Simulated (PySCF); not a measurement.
# C₄H₁₂N₂Si: a tour of settings

Aim: see how C₄H₁₂N₂Si (`CC(C)/C=N\N[SiH3]`) answers to the choice of functional, basis, grid and SCF options, and what happens with inputs that are wrong on purpose.

Programs: PySCF 2.14.0, with density-fitted response routines of our own. Each step states its level of theory. These are calculated values for one molecule, in the gas phase or a continuum, unless marked as measured. Atoms are numbered from 0 throughout.

## Step 1: The starting structure

19 atoms, charge 0, multiplicity 1; geometry from: GFN2-xTB, altered.

Bonds of the start (Å): C0–C1 1.22, C1–C2 1.66, C1–C3 1.64, C3–N4 1.27, N4–N5 1.34, N5–Si6 1.73, C0–H7 1.09, C0–H8 1.09, C0–H9 1.09, C1–H10 1.23, C2–H11 1.09, C2–H12 1.09, C2–H13 1.09, C3–H14 1.08, N5–H15 1.02, Si6–H16 1.46, Si6–H17 1.46, Si6–H18 1.46.

## Step 2: Excited states and response: r2SCAN/def2-SVPD

Job settings and geometry (Å):

```
{"job": {"kind": "uv", "xc": "r2SCAN", "basis": "def2-SVPD", "nstates": 1, "ntriplets": 2, "tda": true, "grid": 0, "scf": {"max_cycle": 99}}, "charge": 0, "multiplicity": 1}
C     -2.191535     1.156322    -0.742541
C     -1.335577     0.514391    -0.153279
C     -1.757141    -0.791936     0.789057
C     -0.126512    -0.210581    -0.989847
N      1.114677    -0.415911    -0.847619
N      1.779238    -0.140287     0.287369
Si     3.498500    -0.353423     0.349648
H     -2.740705     0.514534    -1.428530
H     -2.897619     1.587524    -0.035390
H     -1.738388     1.963350    -1.314232
H     -0.607391     1.025323     0.694718
H     -2.454455    -0.403164     1.528659
H     -2.299015    -1.454911     0.117796
H     -0.995202    -1.374999     1.302655
H     -0.517733    -0.506309    -1.954194
H      1.247471     0.259539     1.056448
H      3.820656    -1.759051     0.109644
H      4.157177     0.497919    -0.641645
H      3.819761     0.061404     1.716505
```

Level: r2SCAN/def2-SVPD.

Command:

```
$ OMP_NUM_THREADS=1 python probes_run.py task.json out
```

The driver reads the jobs from task.json and runs them one after another.

Log:

```text
NotImplementedError: meta-GGA kernel
```

Wall time 19 s (1 thread of Arm Neoverse V2, shared host); peak memory 0.72 GiB.

Diagnosis: This response code has no terms for the kinetic-energy density, so it refuses meta-GGA functionals here. Cure: take a GGA or a hybrid, or another code.

## Step 3: Nuclear shieldings: OLYP/cc-pVDZ

The job, as its differences from that of step 2:

```diff
@@ -1,4 +1,4 @@
-{"job": {"kind": "uv", "xc": "r2SCAN", "basis": "def2-SVPD", "nstates": 1, "ntriplets": 2, "tda": true, "grid": 0, "scf": {"max_cycle": 99}}, "charge": 0, "multiplicity": 1}
+{"job": {"kind": "nmr", "xc": "OLYP", "basis": "cc-pVDZ", "pop": true, "scf": {"guess": "vsap"}}, "charge": 0, "multiplicity": 1}
 C     -2.191535     1.156322    -0.742541
-C     -1.335577     0.514391    -0.153279
+C     -1.121588     0.353908    -0.005964
 C     -1.757141    -0.791936     0.789057
```

Level: GIAO OLYP/cc-pVDZ NMR shielding, non-relativistic, gas phase.

Log:

```text
final grid: 143208 points
cycle   1  E = -508.9368341311  dE =  4.636e+01  |g| = 9.237e+00  |ddm| = 3.327e+01
cycle   2  E = -353.5877638045  dE =  1.553e+02  |g| = 1.434e+01  |ddm| = 5.452e+01
cycle   3  E = -540.7452853243  dE = -1.872e+02  |g| = 6.535e+00  |ddm| = 4.553e+01
cycle   4  E = -537.6112694089  dE =  3.134e+00  |g| = 6.482e+00  |ddm| = 2.946e+01
cycle   5  E = -542.2792619584  dE = -4.668e+00  |g| = 5.183e+00  |ddm| = 2.266e+01
cycle   6  E = -551.1959214776  dE = -8.917e+00  |g| = 3.121e+00  |ddm| = 1.467e+01
cycle   7  E = -552.6054274564  dE = -1.410e+00  |g| = 2.807e+00  |ddm| = 1.214e+01
cycle   8  E = -558.3770875000  dE = -5.772e+00  |g| = 6.594e-01  |ddm| = 6.764e+00
cycle   9  E = -558.4120865996  dE = -3.500e-02  |g| = 4.767e-01  |ddm| = 1.790e+00
cycle  10  E = -558.4874593278  dE = -7.537e-02  |g| = 2.151e-01  |ddm| = 1.050e+00
cycle  11  E = -558.4941542877  dE = -6.695e-03  |g| = 1.704e-01  |ddm| = 4.514e-01
cycle  12  E = -558.5022555970  dE = -8.101e-03  |g| = 4.589e-02  |ddm| = 2.875e-01
cycle  13  E = -558.5028899506  dE = -6.344e-04  |g| = 1.713e-02  |ddm| = 1.096e-01
cycle  14  E = -558.5029610599  dE = -7.111e-05  |g| = 7.362e-03  |ddm| = 3.569e-02
cycle  15  E = -558.5029703817  dE = -9.322e-06  |g| = 3.285e-03  |ddm| = 1.284e-02
cycle  16  E = -558.5029729221  dE = -2.540e-06  |g| = 4.454e-04  |ddm| = 5.240e-03
cycle  17  E = -558.5029729701  dE = -4.803e-08  |g| = 1.270e-04  |ddm| = 1.007e-03
cycle  18  E = -558.5029729737  dE = -3.565e-09  |g| = 5.112e-05  |ddm| = 2.764e-04
cycle  19  E = -558.5029729744  dE = -6.958e-10  |g| = 1.601e-05  |ddm| = 1.093e-04
converged SCF energy = -558.5029729744

GIAO shielding tensors (ppm)
atom      isotropic    diamagn.    paramagn.     s11        s22        s33       span
  0 C      171.505     244.144     -72.640    159.164    162.495    192.855     33.692
  1 C      167.106     248.159     -81.053    149.823    162.534    188.961     39.139
  2 C      173.288     244.875     -71.587    159.115    166.819    193.930     34.815
  3 C       62.691     253.674    -190.983    -21.815     90.272    119.617    141.432
  4 N      -54.312     320.667    -374.979   -296.308    -75.275    208.647    504.955
  5 N      166.188     316.051    -149.862     90.020    174.308    234.237    144.217
  6 Si     464.161     883.007    -418.846    425.849    454.778    511.857     86.007
  7 H       30.943      30.170       0.773     28.147     29.076     35.606      7.459
  8 H       30.708      29.130       1.578     27.002     28.701     36.422      9.420
  9 H       30.690      30.602       0.088     26.730     28.331     37.010     10.280
 10 H       29.072      36.014      -6.942     25.528     28.580     33.107      7.579
 11 H       30.793      30.144       0.649     27.214     28.425     36.740      9.526
 12 H       31.100      30.937       0.162     28.279     29.108     35.911      7.632
 13 H       30.711      32.762      -2.051     25.832     30.076     36.225     10.393
 14 H       25.625      33.586      -7.961     22.649     24.485     29.742      7.093
 15 H       26.905      37.388     -10.482     19.870     29.569     31.278     11.408
 16 H       26.829      29.775      -2.946     22.955     25.532     32.000      9.046
 17 H       26.870      29.663      -2.793     22.935     25.369     32.306      9.371
 18 H       27.251      30.051      -2.800     24.163     26.023     31.568      7.405
```

Run time: 48 s. Hardware: 1 thread of Arm Neoverse V2, shared host; peak memory 0.63 GiB.

Shifts follow as δ = σ(reference) − σ, with reference shieldings (ppm) from runs at the same level and on the same kind of geometry: ¹H TMS 31.76, ¹³C TMS 195.1, ²⁹Si TMS 403.3, ¹⁵N NH3 272.9. The references are single molecules in the gas phase, so shifts against H2O, NH3, PH3, H3PO4 or CFCl3 are not on the usual liquid scales and can be off by tens of ppm. Atoms listed in one row are averaged.

| atoms | environment | σ (ppm) | δ (ppm) |
| --- | --- | --- | --- |
| C3 | C=N carbon | 62.7 | 132.4 |
| C1 | sp3 CH | 167.1 | 28.0 |
| C0, C2 | methyl carbon | 172.4 | 22.7 |
| H14 | hydrogen on a C=N carbon | 25.63 | 6.13 |
| H15 | hydrogen on a nitrogen bonded to N, Si | 26.91 | 4.85 |
| H16, H17, H18 | hydrogen on a silicon bonded to N | 26.98 | 4.78 |
| H10 | hydrogen on an sp3 CH | 29.07 | 2.69 |
| H7, H8, H9, H11, H12, H13 | hydrogen on a methyl carbon | 30.82 | 0.94 |
| N4 | imine nitrogen | -54.3 | 327.2 |
| N5 | nitrogen bonded to N, Si, H | 166.2 | 106.7 |
| Si6 | silicon bonded to N, 3 H | 464.2 | -60.9 |

The run also stored atomic charges by several schemes (e):

| atoms | Mulliken | IAO | Hirshfeld | ESP fit |
| --- | --- | --- | --- | --- |
| C0, C2 | 0.09 | -0.41 | -0.09 | -0.41 |
| C1 | -0.20 | -0.12 | -0.01 | 0.37 |
| C3 | 0.12 | -0.07 | -0.01 | 0.04 |
| N4 | -0.12 | -0.16 | -0.10 | -0.34 |
| N5 | -0.18 | -0.49 | -0.15 | -0.17 |
| Si6 | 0.38 | 0.74 | 0.34 | 0.27 |

Mayer bond orders: C0–C1 1.07, C1–C2 1.05, C1–C3 1.01, C3–N4 1.92, N4–N5 1.06, N5–Si6 1.08.

The fields below are evaluated on a grid from the run's orbitals.

Frontier orbitals at OLYP/cc-pVDZ, with the share of their density that lies nearest to each atom:

| orbital | energy (eV) | lies on |
| --- | --- | --- |
| HOMO | -4.88 | N5 40 %; C3 25 %; N4 12 % |
| LUMO | -0.19 | N4 33 %; C3 29 %; N5 6 % |

ELF in a plane through or near 6 of the atoms.

Ten even steps from '0' (0.00) to '9' (1.00):
```
0000000000000000000000000000
0000000000000000000000000000
0000000000000000000000000000
0000000000000000046300000000
0000588300000000399820000000
0007999810000100599930000000
0018999800000210289730000000
0017999712211221263341000000
0001562158851135682273000000
0000206278561043276664100000
0000313167473043152121000000
0001463246885015871000000000
0000366112441014568720000000
0000132000100066589980000000
0000000000000498589991000000
0000000000000376139960000000
0000000000000021003200000000
0000000000000000000000000000
0000000000000000000000000000
0000000000000000000000000000
```
The map spans 13.2 Å across and 9.2 Å up, centred on the molecule. Atoms in the plane (x, y in Å): C0 (2.4, 0.9), C1 (1.2, 0.0), N5 (-1.8, 0.0), Si6 (-3.5, 0.1), H11 (2.2, -1.8), H17 (-4.0, 1.5).

On the surface of density 0.002 e/bohr³ the electrostatic potential runs from -1.38 V near N4 to 1.43 V near H15.

## Step 4: NMR shieldings: CAM-B3LYP/pcSseg-1

The job, as its differences from that of step 3:

```diff
@@ -1,2 +1,2 @@
-{"job": {"kind": "nmr", "xc": "OLYP", "basis": "cc-pVDZ", "pop": true, "scf": {"guess": "vsap"}}, "charge": 0, "multiplicity": 1}
+{"job": {"kind": "nmr", "xc": "CAM-B3LYP", "basis": "pcSseg-1", "pop": false, "scf": {"guess": "random", "max_cycle": 56}}, "charge": 0, "multiplicity": 1}
 C     -2.191535     1.156322    -0.742541
```

Method: GIAO CAM-B3LYP/pcSseg-1 NMR shielding, non-relativistic, gas phase.

Log:

```text
start from random orthonormal orbitals
final grid: 143208 points
cycle   1  E = -372.9508080759  dE = -2.554e+02  |g| = 2.802e+01  |ddm| = 1.990e+02
cycle   2  E = -226.6737829240  dE =  1.463e+02  |g| = 2.261e+01  |ddm| = 4.267e+01
cycle   3  E = -454.8946121324  dE = -2.282e+02  |g| = 1.321e+01  |ddm| = 4.241e+01
cycle   4  E = -476.4963699852  dE = -2.160e+01  |g| = 1.086e+01  |ddm| = 3.626e+01
cycle   5  E = -515.9610171746  dE = -3.946e+01  |g| = 9.261e+00  |ddm| = 3.573e+01
cycle   6  E = -556.8719131837  dE = -4.091e+01  |g| = 2.390e+00  |ddm| = 1.983e+01
cycle   7  E = -555.7796514036  dE =  1.092e+00  |g| = 2.415e+00  |ddm| = 5.118e+00
cycle   8  E = -558.1518873498  dE = -2.372e+00  |g| = 9.855e-01  |ddm| = 3.291e+00
cycle   9  E = -558.4163096408  dE = -2.644e-01  |g| = 2.397e-01  |ddm| = 1.211e+00
cycle  10  E = -558.4302544719  dE = -1.394e-02  |g| = 1.659e-01  |ddm| = 3.638e-01
cycle  11  E = -558.4373264930  dE = -7.072e-03  |g| = 4.710e-02  |ddm| = 1.926e-01
cycle  12  E = -558.4379574243  dE = -6.309e-04  |g| = 8.915e-03  |ddm| = 6.363e-02
cycle  13  E = -558.4379867870  dE = -2.936e-05  |g| = 3.861e-03  |ddm| = 1.661e-02
cycle  14  E = -558.4379914191  dE = -4.632e-06  |g| = 1.221e-03  |ddm| = 5.463e-03
cycle  15  E = -558.4379919722  dE = -5.532e-07  |g| = 3.549e-04  |ddm| = 2.339e-03
cycle  16  E = -558.4379920216  dE = -4.939e-08  |g| = 2.113e-04  |ddm| = 9.201e-04
cycle  17  E = -558.4379920309  dE = -9.317e-09  |g| = 4.956e-05  |ddm| = 1.782e-04
cycle  18  E = -558.4379920316  dE = -6.960e-10  |g| = 1.032e-05  |ddm| = 8.668e-05
converged SCF energy = -558.4379920316

GIAO shielding tensors (ppm)
atom      isotropic    diamagn.    paramagn.     s11        s22        s33       span
  0 C      161.938     245.274     -83.336    148.788    152.383    184.644     35.856
  1 C      160.183     248.366     -88.183    142.986    158.035    179.529     36.543
  2 C      163.941     246.796     -82.854    148.476    157.825    185.523     37.046
  3 C       35.379     252.990    -217.611    -67.793     68.658    105.272    173.066
  4 N     -113.013     322.032    -435.045   -414.560   -134.282    209.803    624.363
  5 N      158.359     324.879    -166.520     71.766    166.976    236.334    164.568
  6 Si     400.818     879.843    -479.024    353.810    393.932    454.713    100.904
  7 H       30.811      30.209       0.602     27.623     28.900     35.909      8.286
  8 H       30.631      29.286       1.344     26.567     28.437     36.888     10.321
  9 H       30.593      29.956       0.637     26.155     28.188     37.437     11.283
 10 H       29.416      34.770      -5.354     25.628     28.877     33.744      8.116
 11 H       30.797      30.389       0.408     26.927     28.220     37.244     10.317
 12 H       30.996      30.935       0.061     27.755     28.991     36.241      8.486
 13 H       30.642      31.694      -1.052     25.448     29.893     36.586     11.138
 14 H       25.594      33.312      -7.718     22.439     24.840     29.504      7.065
 15 H       26.989      36.612      -9.623     19.826     29.900     31.241     11.415
 16 H       26.960      28.965      -2.004     23.331     25.620     31.931      8.600
 17 H       27.034      28.901      -1.867     23.371     25.530     32.202      8.832
 18 H       27.274      29.143      -1.868     24.230     26.045     31.547      7.317
```

Run time: 38 s. Hardware: 1 thread of Arm Neoverse V2, shared host; peak memory 1 GiB.

Despite a poor start guess, the SCF converged in 18 cycles.

In short: δ C3 149.7, C1 24.9, C0 22.2, N4 382.4, H14 6.18, H15 4.79 ppm (means over like atoms).

## Step 5: NMR shieldings: PBE0/pcSseg-1 in benzene

The job, as its differences from that of step 4:

```diff
@@ -1,2 +1,2 @@
-{"job": {"kind": "nmr", "xc": "CAM-B3LYP", "basis": "pcSseg-1", "pop": false, "scf": {"guess": "random", "max_cycle": 56}}, "charge": 0, "multiplicity": 1}
+{"job": {"kind": "nmr", "xc": "PBE0", "basis": "pcSseg-1", "solvent": "benzene", "pop": true}, "charge": 0, "multiplicity": 1}
 C     -2.191535     1.156322    -0.742541
```

Level: GIAO PBE0/pcSseg-1 NMR shielding, non-relativistic, IEF-PCM benzene.

Log:

```text
coarse grid: 15536 points
cycle   1  E = -558.0499292617  dE =  6.404e-01  |g| = 3.949e-01  |ddm| = 3.784e+00
cycle   2  E = -558.0524737121  dE = -2.544e-03  |g| = 3.891e-01  |ddm| = 7.419e-01
cycle   3  E = -558.0897892273  dE = -3.732e-02  |g| = 4.852e-02  |ddm| = 3.571e-01
cycle   4  E = -558.0901810263  dE = -3.918e-04  |g| = 2.307e-02  |ddm| = 5.959e-02
cycle   5  E = -558.0902830180  dE = -1.020e-04  |g| = 7.736e-03  |ddm| = 2.217e-02
cycle   6  E = -558.0902944724  dE = -1.145e-05  |g| = 2.779e-03  |ddm| = 7.600e-03
cycle   7  E = -558.0902961413  dE = -1.669e-06  |g| = 5.921e-04  |ddm| = 2.638e-03
final grid: 143208 points
cycle   8  E = -558.1282896473  dE = -3.781e-05  |g| = 8.618e-03  |ddm| = 2.913e-02
cycle   9  E = -558.1282827831  dE =  6.864e-06  |g| = 1.031e-02  |ddm| = 1.666e-02
cycle  10  E = -558.1283074251  dE = -2.464e-05  |g| = 1.556e-03  |ddm| = 9.015e-03
cycle  11  E = -558.1283079671  dE = -5.420e-07  |g| = 3.182e-04  |ddm| = 1.421e-03
cycle  12  E = -558.1283079892  dE = -2.208e-08  |g| = 7.793e-05  |ddm| = 3.276e-04
cycle  13  E = -558.1283079904  dE = -1.181e-09  |g| = 2.777e-05  |ddm| = 8.048e-05
cycle  14  E = -558.1283079905  dE = -1.519e-10  |g| = 7.298e-06  |ddm| = 2.419e-05
converged SCF energy = -558.1283079905

GIAO shielding tensors (ppm)
atom      isotropic    diamagn.    paramagn.     s11        s22        s33       span
  0 C      164.499     246.600     -82.101    151.860    154.873    186.763     34.904
  1 C      162.221     249.078     -86.857    144.029    160.269    182.364     38.335
  2 C      166.370     248.121     -81.750    151.402    160.094    187.615     36.212
  3 C       39.047     253.318    -214.270    -60.935     70.299    107.779    168.715
  4 N      -97.712     322.120    -419.832   -380.956   -120.950    208.771    589.727
  5 N      157.499     325.061    -167.562     71.820    168.867    231.810    159.990
  6 Si     406.734     880.277    -473.543    360.857    399.339    460.006     99.149
  7 H       30.737      30.212       0.526     27.474     28.780     35.957      8.483
  8 H       30.546      29.319       1.228     26.409     28.296     36.935     10.526
  9 H       30.540      29.920       0.620     26.001     28.095     37.524     11.523
 10 H       29.167      34.500      -5.333     25.314     28.630     33.557      8.242
 11 H       30.692      30.440       0.252     26.744     28.058     37.273     10.529
 12 H       30.940      30.964      -0.024     27.643     28.886     36.292      8.649
 13 H       30.583      31.592      -1.009     25.275     29.792     36.681     11.406
 14 H       25.401      33.118      -7.717     22.315     24.561     29.327      7.012
 15 H       26.578      36.173      -9.595     19.356     29.398     30.979     11.623
 16 H       26.819      28.867      -2.047     23.131     25.487     31.841      8.710
 17 H       26.884      28.796      -1.913     23.159     25.378     32.114      8.955
 18 H       27.081      28.964      -1.883     24.008     25.873     31.361      7.353
```

Wall time 23 s (1 thread of Arm Neoverse V2, shared host); peak memory 0.94 GiB.

Key values: δ C3 148.3, C1 25.1, C0 21.9, N4 366.8, H14 6.30, H15 5.13 ppm (means over like atoms).

[end of part 1 of 2]
